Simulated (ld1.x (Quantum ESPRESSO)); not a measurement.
# Cu: generating and testing a PAW potential, part 2 of 2

Do these settings give a usable potential? It is generated, then checked for transferability, scattering, ghosts and hardness.

ld1.x (Quantum ESPRESSO) 7.5; LDA (PW92), scalar-relativistic. Step numbers count through all parts.

## (3) Testing the new file in other configurations

Contents of Cu.test.in:

```
 &input
   title='Cu', zed=29., rel=1, dft='PW', iswitch=2,
   config='[Ar] 3d10 4s1 4p0'
 /
 &test
   file_pseudo='Cu.UPF', nconf=10,
   configts(1)='3s2 3p6 3d10 4s1 4p0',
   configts(2)='3s2 3p6 3d10 4s0 4p0',
   configts(3)='3s2 3p6 3d9 4s0 4p0',
   configts(4)='3s2 3p6 3d8 4s0 4p0',
   configts(5)='3s2 3p6 3d10 4s0.5 4p0',
   configts(6)='3s2 3p6 3d9 4s1 4p0',
   configts(7)='3s2 3p6 3d9 4s1 4p1',
   configts(8)='3s2 3p6 3d10 4s0 4p1',
   configts(9)='3s2 3p6 3d10 4s1 4p0', lsdts(9)=1,
   configts(10)='3s2 3p6 3d9 4s0 4p0', lsdts(10)=1
 /
```

Started as:

```
$ ld1.x < Cu.test.in > Cu.test.out
```

Cu.test.out, the pseudopotential blocks:

```text
     ---------------------- Testing the pseudopotential ----------------------

     Cu
     scalar relativistic calculation

     atomic number is 29.00   valence charge is 19.00
     dft =SLA  PW   NOGX NOGC   lsd =0 sic =0 latt =0  beta=0.20 tr2=1.0E-14
     mesh =1199 r(mesh) = 100.25372 xmin = -7.00 dx = 0.01250

     n l     nl             e AE (Ry)        e PS (Ry)    De AE-PS (Ry)
     1 0     3S   1( 2.00)       -8.38986       -8.38989        0.00003
     2 1     3P   1( 6.00)       -5.29423       -5.29427        0.00004
     3 2     3D   1(10.00)       -0.39130       -0.39135        0.00004
     2 0     4S   1( 1.00)       -0.35707       -0.35708        0.00001
     3 1     4P   1( 0.00)       -0.05745       -0.05748        0.00003

     eps = 5.8E-15  iter =  6

     Etot =   -3304.526658 Ry,   -1652.263329 Ha,  -44960.375630 eV
     Etotps =  -481.384472 Ry,    -240.692236 Ha,   -6549.569396 eV

     Ekin =     439.482603 Ry,     219.741302 Ha,    5979.465431 eV
     Encl =   -1144.301491 Ry,    -572.150745 Ha,  -15569.014921 eV
     Ehrt =     353.237854 Ry,     176.618927 Ha,    4806.045846 eV
     Ecxc =    -129.803439 Ry,     -64.901719 Ha,   -1766.065752 eV
     (Ecc =     -43.075660 Ry,     -21.537830 Ha,    -586.074207 eV)

     ---------------------- End of pseudopotential test ----------------------

     ---------------------- Testing the pseudopotential ----------------------

     Cu
     [...]
     n l     nl             e AE (Ry)        e PS (Ry)    De AE-PS (Ry)
     1 0     3S   1( 2.00)       -9.02830       -9.02740       -0.00090
     2 1     3P   1( 6.00)       -5.93485       -5.93539        0.00053
     3 2     3D   1(10.00)       -1.02948       -1.02954        0.00006
     2 0     4S   1( 0.00)       -0.89312       -0.89302       -0.00011
     3 1     4P   1( 0.00)       -0.48709       -0.48685       -0.00024

     eps = 4.5E-15  iter = 14

     Etot =   -3303.907250 Ry,   -1651.953625 Ha,  -44951.948146 eV
     Etotps =  -480.765036 Ry,    -240.382518 Ha,   -6541.141549 eV
     dEtot_ae =       0.619409 Ry
     dEtot_ps =       0.619435 Ry,   Delta E=      -0.000027 Ry

     [...]
     ---------------------- End of pseudopotential test ----------------------

     ---------------------- Testing the pseudopotential ----------------------

     Cu
     [...]
     n l     nl             e AE (Ry)        e PS (Ry)    De AE-PS (Ry)
     1 0     3S   1( 2.00)      -10.27484      -10.27457       -0.00027
     2 1     3P   1( 6.00)       -7.17158       -7.17137       -0.00021
     3 2     3D   1( 9.00)       -2.20390       -2.20372       -0.00019
     2 0     4S   1( 0.00)       -1.65698       -1.65705        0.00007
     3 1     4P   1( 0.00)       -1.13058       -1.13288        0.00230

     eps = 8.6E-15  iter = 11

     Etot =   -3302.313118 Ry,   -1651.156559 Ha,  -44930.258882 eV
     Etotps =  -479.170822 Ry,    -239.585411 Ha,   -6519.451156 eV
     dEtot_ae =       2.213540 Ry
     dEtot_ps =       2.213650 Ry,   Delta E=      -0.000110 Ry

     [...]
     ---------------------- End of pseudopotential test ----------------------

     ---------------------- Testing the pseudopotential ----------------------

     Cu
     [...]
     n l     nl             e AE (Ry)        e PS (Ry)    De AE-PS (Ry)
     1 0     3S   1( 2.00)      -11.77179      -11.77385        0.00206
     2 1     3P   1( 6.00)       -8.65320       -8.65064       -0.00256
     3 2     3D   1( 8.00)       -3.61999       -3.61860       -0.00139
     2 0     4S   1( 0.00)       -2.54454       -2.54581        0.00126
     3 1     4P   1( 0.00)       -1.91174       -1.93632        0.02458  !

     eps = 7.1E-15  iter = 17

     Etot =   -3299.419527 Ry,   -1649.709763 Ha,  -44890.889567 eV
     Etotps =  -476.277712 Ry,    -238.138856 Ha,   -6480.088394 eV
     dEtot_ae =       5.107131 Ry
     dEtot_ps =       5.106759 Ry,   Delta E=       0.000372 Ry

     [...]
     ---------------------- End of pseudopotential test ----------------------

     ---------------------- Testing the pseudopotential ----------------------

     Cu
     [...]
     n l     nl             e AE (Ry)        e PS (Ry)    De AE-PS (Ry)
     1 0     3S   1( 2.00)       -8.69366       -8.69325       -0.00041
     2 1     3P   1( 6.00)       -5.59907       -5.59931        0.00024
     3 2     3D   1(10.00)       -0.69561       -0.69564        0.00004
     2 0     4S   1( 0.50)       -0.61662       -0.61657       -0.00004
     3 1     4P   1( 0.00)       -0.26077       -0.26069       -0.00007

     eps = 2.0E-15  iter = 13

     Etot =   -3304.284200 Ry,   -1652.142100 Ha,  -44957.076812 eV
     Etotps =  -481.141990 Ry,    -240.570995 Ha,   -6546.270264 eV
     dEtot_ae =       0.242459 Ry
     dEtot_ps =       0.242482 Ry,   Delta E=      -0.000023 Ry

     [...]
     ---------------------- End of pseudopotential test ----------------------

     ---------------------- Testing the pseudopotential ----------------------

     Cu
     [...]
     n l     nl             e AE (Ry)        e PS (Ry)    De AE-PS (Ry)
     1 0     3S   1( 2.00)       -9.47312       -9.47383        0.00072
     2 1     3P   1( 6.00)       -6.36923       -6.36800       -0.00122
     3 2     3D   1( 9.00)       -1.41168       -1.41113       -0.00056
     2 0     4S   1( 1.00)       -1.02369       -1.02381        0.00013
     3 1     4P   1( 0.00)       -0.58057       -0.58183        0.00126

     eps = 5.4E-15  iter = 18

     Etot =   -3303.651818 Ry,   -1651.825909 Ha,  -44948.472821 eV
     Etotps =  -480.509760 Ry,    -240.254880 Ha,   -6537.668334 eV
     dEtot_ae =       0.874840 Ry
     dEtot_ps =       0.874712 Ry,   Delta E=       0.000128 Ry

     [...]
     ---------------------- End of pseudopotential test ----------------------

     ---------------------- Testing the pseudopotential ----------------------

     Cu
     [...]
     n l     nl             e AE (Ry)        e PS (Ry)    De AE-PS (Ry)
     1 0     3S   1( 2.00)       -8.93031       -8.93029       -0.00002
     2 1     3P   1( 6.00)       -5.82591       -5.82045       -0.00546  !
     3 2     3D   1( 9.00)       -0.86995       -0.86642       -0.00352
     2 0     4S   1( 1.00)       -0.54185       -0.54105       -0.00080
     3 1     4P   1( 1.00)       -0.16592       -0.16630        0.00039

     eps = 6.3E-15  iter = 29

     Etot =   -3304.016513 Ry,   -1652.008256 Ha,  -44953.434749 eV
     Etotps =  -480.875338 Ry,    -240.437669 Ha,   -6542.642284 eV
     dEtot_ae =       0.510145 Ry
     dEtot_ps =       0.509133 Ry,   Delta E=       0.001012 Ry

     [...]
     ---------------------- End of pseudopotential test ----------------------

     ---------------------- Testing the pseudopotential ----------------------

     Cu
     [...]
     n l     nl             e AE (Ry)        e PS (Ry)    De AE-PS (Ry)
     1 0     3S   1( 2.00)       -8.54424       -8.54440        0.00016
     2 1     3P   1( 6.00)       -5.44964       -5.44937       -0.00027
     3 2     3D   1(10.00)       -0.54434       -0.54423       -0.00012
     2 0     4S   1( 0.00)       -0.46407       -0.46407       -0.00000
     3 1     4P   1( 1.00)       -0.13615       -0.13617        0.00002

     eps = 9.3E-16  iter = 15

     Etot =   -3304.213952 Ry,   -1652.106976 Ha,  -44956.121042 eV
     Etotps =  -481.071714 Ry,    -240.535857 Ha,   -6545.314108 eV
     dEtot_ae =       0.312706 Ry
     dEtot_ps =       0.312758 Ry,   Delta E=      -0.000051 Ry

     [...]
     ---------------------- End of pseudopotential test ----------------------

     ---------------------- Testing the pseudopotential ----------------------

     Cu
     [...]
     n l     nl             e AE (Ry)        e PS (Ry)    De AE-PS (Ry)
     1 0     3S   1( 1.00)       -8.38405       -8.38407        0.00003
     2 1     3P   1( 3.00)       -5.28906       -5.28911        0.00005
     3 2     3D   1( 5.00)       -0.39214       -0.39219        0.00005
     2 0     4S   1( 1.00)       -0.38067       -0.38069        0.00001
     3 1     4P   1( 0.00)       -0.07233       -0.07236        0.00003
     1 0     3S   2( 1.00)       -8.38603       -8.38605        0.00002
     2 1     3P   2( 3.00)       -5.28980       -5.28985        0.00006
     3 2     3D   2( 5.00)       -0.38084       -0.38088        0.00005
     2 0     4S   2( 0.00)       -0.32150       -0.32151        0.00001
     3 1     4P   2( 0.00)       -0.03463       -0.03470        0.00006

     eps = 6.9E-15  iter = 10

     Etot =   -3304.541259 Ry,   -1652.270630 Ha,  -44960.574283 eV
     Etotps =  -481.399079 Ry,    -240.699539 Ha,   -6549.768134 eV
     dEtot_ae =      -0.014601 Ry
     dEtot_ps =      -0.014607 Ry,   Delta E=       0.000006 Ry

     [...]
     ---------------------- End of pseudopotential test ----------------------

     ---------------------- Testing the pseudopotential ----------------------

     Cu
     [...]
     n l     nl             e AE (Ry)        e PS (Ry)    De AE-PS (Ry)
     1 0     3S   1( 1.00)      -10.31395      -10.31368       -0.00027
     2 1     3P   1( 3.00)       -7.20971       -7.20952       -0.00020
     3 2     3D   1( 5.00)       -2.23878       -2.23856       -0.00023
     2 0     4S   1( 0.00)       -1.66664       -1.66671        0.00007
     3 1     4P   1( 0.00)       -1.13698       -1.13955        0.00257
     1 0     3S   2( 1.00)      -10.23130      -10.23101       -0.00029
     2 1     3P   2( 3.00)       -7.12917       -7.12898       -0.00019
     3 2     3D   2( 4.00)       -2.16534       -2.16521       -0.00013
     2 0     4S   2( 0.00)       -1.64639       -1.64645        0.00006
     3 1     4P   2( 0.00)       -1.12356       -1.12554        0.00198

     eps = 7.5E-15  iter = 13

     Etot =   -3302.331479 Ry,   -1651.165739 Ha,  -44930.508689 eV
     Etotps =  -479.189159 Ry,    -239.594580 Ha,   -6519.700648 eV
     dEtot_ae =       2.195180 Ry
     dEtot_ps =       2.195312 Ry,   Delta E=      -0.000133 Ry

     [...]
     ---------------------- End of pseudopotential test ----------------------
```

Excitation and ionisation energies from 3s2 3p6 3d10 4s1 4p0, with the error of the potential. Spin-polarised rows fill open shells by Hund's rule and count from the unpolarised reference.

| valence configuration | charge | ΔE all-electron (eV) | error AE − PS (meV) |
| --- | --- | --- | --- |
| 3s2 3p6 3d10 4s0 4p0 | +1 | 8.427 | -0.4 |
| 3s2 3p6 3d9 4s0 4p0 | +2 | 30.117 | -1.5 |
| 3s2 3p6 3d8 4s0 4p0 | +3 | 69.486 | +5.1 |
| 3s2 3p6 3d10 4s0.5 4p0 | +0.5 | 3.299 | -0.3 |
| 3s2 3p6 3d9 4s1 4p0 | +1 | 11.903 | +1.7 |
| 3s2 3p6 3d9 4s1 4p1 | 0 | 6.941 | +14 |
| 3s2 3p6 3d10 4s0 4p1 | 0 | 4.255 | -0.7 |
| 3s2 3p6 3d10 4s1 4p0 (spin-polarised) | 0 | -0.199 | +0.1 |
| 3s2 3p6 3d9 4s0 4p0 (spin-polarised) | +2 | 29.867 | -1.8 |

## (4) Does it scatter like the atom?

Taken from the files of the generation run. The phase is arctan(r·u′/u) with u = r·R, unwrapped, with energies in Ry. A pole is an energy at which the radial function vanishes at the test radius. The pseudo phase is shifted by a multiple of π to meet the all-electron one at the reference energy. Levels narrower than the energy grid can be missing from the poles. Left out: p, where the overlap operator is not positive , so their phases aren't trusted. The last column is the largest difference on the grid between −1 and +1 Ry.

| channel | radius (bohr) | reference (Ry) | poles AE | poles PS | window around the reference with phases within 0.05 rad (Ry) | largest difference near zero (rad) |
| --- | --- | --- | --- | --- | --- | --- |
| s | 1.40 | -0.36 | -7.83 | -7.83 | the whole range | 0.000 |
| d | 1.40 | -0.39 | 0.91 | 0.91 | the whole range | 0.001 |

Phases (rad) along the scan:

```
E (Ry)    d AE    d PS    s AE    s PS
-10.00   1.349   1.349   1.153   1.152
 -9.52   1.343   1.344   1.017   1.016
 -9.04   1.337   1.338   0.508   0.506
 -8.56   1.331   1.331  -1.055  -1.056
 -8.08   1.324   1.324  -1.492  -1.492
 -7.60   1.316   1.316  -1.619  -1.619
 -7.12   1.307   1.307  -1.680  -1.680
 -6.64   1.297   1.297  -1.719  -1.719
 -6.16   1.286   1.286  -1.747  -1.747
 -5.68   1.273   1.273  -1.770  -1.770
 -5.20   1.258   1.258  -1.790  -1.791
 -4.72   1.240   1.240  -1.809  -1.810
 -4.24   1.218   1.218  -1.828  -1.828
 -3.76   1.191   1.191  -1.847  -1.847
 -3.28   1.155   1.155  -1.867  -1.867
 -2.80   1.106   1.106  -1.888  -1.888
 -2.32   1.032   1.032  -1.911  -1.912
 -1.84   0.906   0.906  -1.938  -1.938
 -1.36   0.653   0.652  -1.968  -1.968
 -0.88   0.042   0.041  -2.002  -2.002
 -0.40  -0.841  -0.841  -2.044  -2.044
  0.08  -1.290  -1.290  -2.094  -2.094
  0.56  -1.487  -1.487  -2.155  -2.155
  1.04  -1.595  -1.595  -2.233  -2.234
  1.52  -1.667  -1.667  -2.334  -2.336
  2.00  -1.722  -1.722  -2.467  -2.470
  2.48  -1.768  -1.769  -2.643  -2.650
  2.96  -1.811  -1.812  -2.871  -2.885
  3.44  -1.854  -1.854  -3.145  -3.167
  3.92  -1.899  -1.899  -3.433  -3.462
  4.40  -1.950  -1.948  -3.692  -3.724
  4.88  -2.008  -2.006  -3.901  -3.933
```

## (5) Cutoff and ghost test in a Bessel basis

This step uses the generator's waves and projectors in a separate script. Basis: spherical Bessel functions vanishing at 20 bohr, q² up to the cutoff; potential fixed at the reference.

No cutoffs are read. The overlap operator is not positive in p (lowest eigenvalue -0.086), so the test is not defined there. The ghost test is not conclusive.

## (6) Summary of results

This closing draws on all 2 parts.

| quantity | value |
| --- | --- |
| cutoffs | not determined |
| bound ghosts | not determined |
| largest test error (AE − PS), unpolarised tests | +14 meV, for 3s2 3p6 3d9 4s1 4p1 |
| largest phase difference near zero energy, channels read | 0.001 rad |
| lowest eigenvalue of the overlap (Bessel basis) | -0.086 (p) |

What this shows: The overlap operator is not positive definite in p, so a plane-wave run would break down once the basis is large enough. By total energies transferability is good: the largest error is 14 meV on 6.9 eV, for 3s2 3p6 3d9 4s1 4p1. No cutoffs are read. Ghosts could not be judged. Near zero energy the phases of the channels with partial waves that could be evaluated agree within 0.001 rad.

Cost: the run behind this needed 1.7 s of wall time on one thread of Arm Neoverse V2. The machine was shared with other jobs, which can slow a run.
